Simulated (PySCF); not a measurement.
# MP2/pcseg-1 run of GeHF (SMILES [F][GeH])

Aim: the vertical singlet–triplet gap of GeHF at MP2/pcseg-1, from 2 runs. 

Program for the calculation: PySCF 2.14.0.

### 1 The molecule

GeHF has 3 atoms, charge 0, and is taken as a singlet. As SMILES, `[F][GeH]`. Geometry: relaxed at PBE0-D4/def2-TZVP.

Bond lengths: F1–Ge2 1.757 Å, Ge2–H3 1.609 Å. Angles: F1–Ge2–H3 94.2°.

### 2 A single-point energy at MP2/pcseg-1

input.py reads:

```python
from pyscf import gto, mp

mol = gto.Mole()
mol.atom = '''
F      0.672100     1.012600     0.469700
Ge    -0.657900     0.195200    -0.335600
H     -0.025200    -1.272700    -0.147400
'''
mol.charge = 0
mol.max_memory = 1860
mol.basis = 'pcseg-1'
mol.verbose = 4
mol.build()

calc0 = mol.RHF()
calc0.conv_tol = 1e-10
calc0.kernel()
if not calc0.converged:
    calc0 = calc0.newton().run(calc0.mo_coeff, calc0.mo_occ)

pt = mp.MP2(calc0, frozen=10).run()
etot = pt.e_tot
print('Final energy', etot)
```

Started as:

```bash
OMP_NUM_THREADS=1 python input.py
```

What it wrote:

```text
PySCF version 2.14.0

[INPUT] num. atoms = 3
[INPUT] num. electrons = 42
[INPUT] charge = 0
[INPUT] spin (= nelec alpha-beta = 2S) = 0
[INPUT] symmetry False subgroup None
[INPUT] Mole.unit = angstrom
[INPUT] Symbol           X                Y                Z      unit          X                Y                Z       unit  Magmom
[INPUT]  1 F      0.672100000000   1.012600000000   0.469700000000 AA    1.270084928320   1.913536673735   0.887604360708 Bohr   0.0
[INPUT]  2 Ge    -0.657900000000   0.195200000000  -0.335600000000 AA   -1.243250817351   0.368874539515  -0.634192087404 Bohr   0.0
[INPUT]  3 H     -0.025200000000  -1.272700000000  -0.147400000000 AA   -0.047621098339  -2.405054438734  -0.278545630761 Bohr   0.0

nuclear repulsion = 99.212640404302
number of shells = 8
number of NR pGTOs = 114
number of NR cGTOs = 46
basis = pcseg-1
ecp = {}

******** <class 'pyscf.scf.hf.RHF'> ********
method = RHF
initial guess = minao
damping factor = 0
level_shift factor = 0
DIIS = <class 'pyscf.scf.diis.CDIIS'>
diis_start_cycle = 1
diis_space = 8
diis_damp = 0
SCF conv_tol = 1e-10
SCF conv_tol_grad = None
SCF max_cycles = 50
direct_scf = True
direct_scf_tol = 1e-13
Set gradient conv threshold to 1e-05
Initial guess from minao.
init E= -2174.10130804308
  HOMO = -0.227138024232024  LUMO = -0.0470686963566944  gap/eV = 4.89994
cycle= 1 E= -2175.03046845574  delta_E= -0.929  |g|= 0.481  |ddm|= 1.68
  HOMO = -0.373224448296018  LUMO = -0.0163250375280892  gap/eV = 9.71173
cycle= 2 E= -2175.06182023835  delta_E= -0.0314  |g|= 0.358  |ddm|= 0.649
  HOMO = -0.368856138830909  LUMO = -0.00231617308832188  gap/eV = 9.97406
cycle= 3 E= -2175.08228346733  delta_E= -0.0205  |g|= 0.0259  |ddm|= 0.206
  HOMO = -0.362768698941304  LUMO = 0.00663174325059401  gap/eV = 10.05190
cycle= 4 E= -2175.08268027127  delta_E= -0.000397  |g|= 0.0077  |ddm|= 0.0708
  HOMO = -0.363668945340578  LUMO = 0.00604590885764145  gap/eV = 10.06045
cycle= 5 E= -2175.08272764334  delta_E= -4.74e-05  |g|= 0.00207  |ddm|= 0.0262
  HOMO = -0.363740564740874  LUMO = 0.00592097130964708  gap/eV = 10.05900
cycle= 6 E= -2175.08273244946  delta_E= -4.81e-06  |g|= 0.000568  |ddm|= 0.00848
  HOMO = -0.363710028799661  LUMO = 0.00594127437033709  gap/eV = 10.05872
cycle= 7 E= -2175.08273280286  delta_E= -3.53e-07  |g|= 0.000108  |ddm|= 0.00198
  HOMO = -0.363694168407588  LUMO = 0.00594651889999653  gap/eV = 10.05844
cycle= 8 E= -2175.08273281323  delta_E= -1.04e-08  |g|= 2.21e-05  |ddm|= 0.000338
  HOMO = -0.363695734337242  LUMO = 0.00594419599235207  gap/eV = 10.05841
cycle= 9 E= -2175.08273281361  delta_E= -3.88e-10  |g|= 4.01e-06  |ddm|= 7.21e-05
  HOMO = -0.363695683701686  LUMO = 0.00594413312681308  gap/eV = 10.05841
cycle= 10 E= -2175.08273281362  delta_E= -1e-11  |g|= 6.59e-07  |ddm|= 8.83e-06
  HOMO = -0.363695675664387  LUMO = 0.00594413572432417  gap/eV = 10.05841
Extra cycle  E= -2175.08273281363  delta_E= -1.36e-12  |g|= 2.83e-07  |ddm|= 1.2e-06
converged SCF energy = -2175.08273281363

******** <class 'pyscf.mp.mp2.RMP2'> ********
nocc = 11, nmo = 36
frozen orbitals 10
E(RMP2) = -2175.35835127039  E_corr = -0.275618456766227
E(SCS-RMP2) = -2175.35288519363  E_corr = -0.270152380002161
E_corr(same-spin) = -0.0699112709045898
E_corr(oppo-spin) = -0.205707185861637
Final energy -2175.358351270392
```

Wall time 1.1 s (1 thread of Intel Xeon Platinum 8488C (Sapphire Rapids), shared host); peak memory 0.12 GiB.

### 3 The triplet

calc.py reads:

```python
from pyscf import gto, mp

mol = gto.M(
    atom='F 0.672100 1.012600 0.469700; Ge -0.657900 0.195200 -0.335600; H -0.025200 -1.272700 -0.147400',
    verbose=3,
    max_memory=1860,
    basis='pcseg-1',
    spin=2,
)

mf = mol.UHF()
mf.conv_tol = 1e-10
mf.kernel()
if not mf.converged:
    mf = mf.newton().run(mf.mo_coeff, mf.mo_occ)

pt = mp.MP2(mf, frozen=10).run()
e_final = pt.e_tot
print('E(%s) = %.9f' % ('MP2', e_final))
```

Started as:

```bash
OMP_NUM_THREADS=1 python calc.py
```

What it wrote:

```text
WARN: HOMO -0.0470686963566944 >= LUMO -0.227138024232024

converged SCF energy = -2175.02890139247  <S^2> = 2.013651  2S+1 = 3.0090869
E(UMP2) = -2175.28899902165  E_corr = -0.26009762917824
E(SCS-UMP2) = -2175.27917830727  E_corr = -0.250276914796433
E(MP2) = -2175.288999022
```

Wall time 1.1 s (1 thread of Intel Xeon Platinum 8488C (Sapphire Rapids), shared host); peak memory 0.12 GiB.

### 4 Outcome

At MP2/pcseg-1, 10 core orbitals frozen:

| quantity | value |
| --- | --- |
| singlet: total energy | -2175.35835 Eh |
| singlet: dipole moment (Hartree–Fock density) | 2.33 D |
| singlet: HOMO energy (Hartree–Fock orbitals) | -9.90 eV |
| singlet: LUMO energy (Hartree–Fock orbitals) | 0.16 eV |
| singlet: HOMO–LUMO gap (Hartree–Fock orbitals) | 10.06 eV |
| singlet: correlation energy (10 core orbitals frozen) | -275.6 mEh |
| triplet: total energy | -2175.28900 Eh |
| triplet: dipole moment (Hartree–Fock density) | 2.84 D |
| triplet: HOMO energy (Hartree–Fock orbitals) (highest over α and β) | -8.32 eV |
| triplet: LUMO energy (Hartree–Fock orbitals) (lowest over α and β) | -1.03 eV |
| triplet: correlation energy (10 core orbitals frozen) | -260.1 mEh |
| triplet: ⟨S²⟩ of the reference determinant | 2.014 |
| vertical energy of the triplet above the singlet | 1.887 eV |

At this shape the triplet lies 1.89 eV (182 kJ/mol) above the singlet. Mulliken charges (singlet) of the mean-field density run from -0.61 on F1 to +0.69 on Ge2; they depend strongly on the basis. Mulliken charges (triplet) of the mean-field density run from -0.61 on F1 to +0.53 on Ge2.
